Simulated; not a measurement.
# Selenium, beta-Sn type under LDA: structure, energy and stiffness, part 3 of 3

Aim: take selenium in the beta-Sn type structure, relax it, solve it on a dense k-mesh, switch on spin-orbit coupling, then scale the cell to 7 volumes from 88 to 112 % of the relaxed one and try a fit of the equation of state. The k-meshes are 12×12×8 for the relaxation; 23×23×12 for the dense run; 14×14×7 for spin-orbit coupling; 16×16×8 for the volumes.

DFT, LDA (PW92), plane waves (420 eV) with PAW, scalar-relativistic.

### 12 Fitting the volumes

The cell was scaled evenly, with its shape and the fractional positions fixed.

| V (Å³/atom) | E − E₀ (meV/atom) | P from the stress (GPa) | P from the fit (GPa) |
| --- | --- | --- | --- |
| 20.655 | 89.0 | 11.47 | 11.46 |
| 21.593 | 36.1 | 6.79 | 6.75 |
| 22.532 | 8.1 | 3.01 | 2.96 |
| 23.471 | 0.0 | -0.05 | -0.10 |
| 24.410 | 8.1 | -2.53 | -2.58 |
| 25.349 | 29.3 | -4.53 | -4.58 |
| 26.288 | 61.0 | -6.13 | -6.21 |

A third-order Birch-Murnaghan fit gives V₀ = 23.437 Å³/atom, B₀ = 69 GPa and B₀′ = 4.3; it misses no point by more than 0.02 meV/atom.

### 13 Summary of results

The summary covers parts 1 to 3.

| quantity | value |
| --- | --- |
| space group (spins left aside) | C2/c (No. 15) |
| conventional cell | a = 2.773 Å, b = 7.498 Å, c = 4.516 Å, β = 90.97° |
| volume | 23.471 Å³/atom |
| shortest distance | 2.498 Å |
| gap on the mesh | none (levels filled in part) |
| relative to trigonal (grey) selenium | +150 meV/atom |
| V₀, B₀, B₀′ | 23.437 Å³/atom, 69 GPa, 4.3 |

**Reading.** From the guessed start the volume grew by 2.5 % in 25 steps. What began as beta-Sn type has relaxed into C2/c. What follows belongs to that structure, not to the type named at the start. The mesh has less symmetry than the lattice, which may have let the distortion in. It lies 150 meV/atom above the element's reference form at the same level (trigonal (grey) selenium, from a run of its own), so it is far from stable. No gap shows: it is a metal or semimetal at this level. Totals with and without spin-orbit coupling (-0.16 eV/atom apart) can't be read as binding, since the two-component data shift the zero of energy. The fitted modulus is 69 GPa; letting shape and positions relax at each volume could only lower it.

Timing: 10 timed runs behind this (inputs of 2 atoms) needed 11 s to 3.2 min of wall time each (median 14 s), on 2 threads of Intel Xeon Platinum 8488C (Sapphire Rapids). Launch command: `dft run input.yaml --threads 2 --pin off --max-ram 5120MiB --backend cpu --events-out ev --progress --plain --runs-dir out`. The hosts were shared with other jobs. The program was a development build.
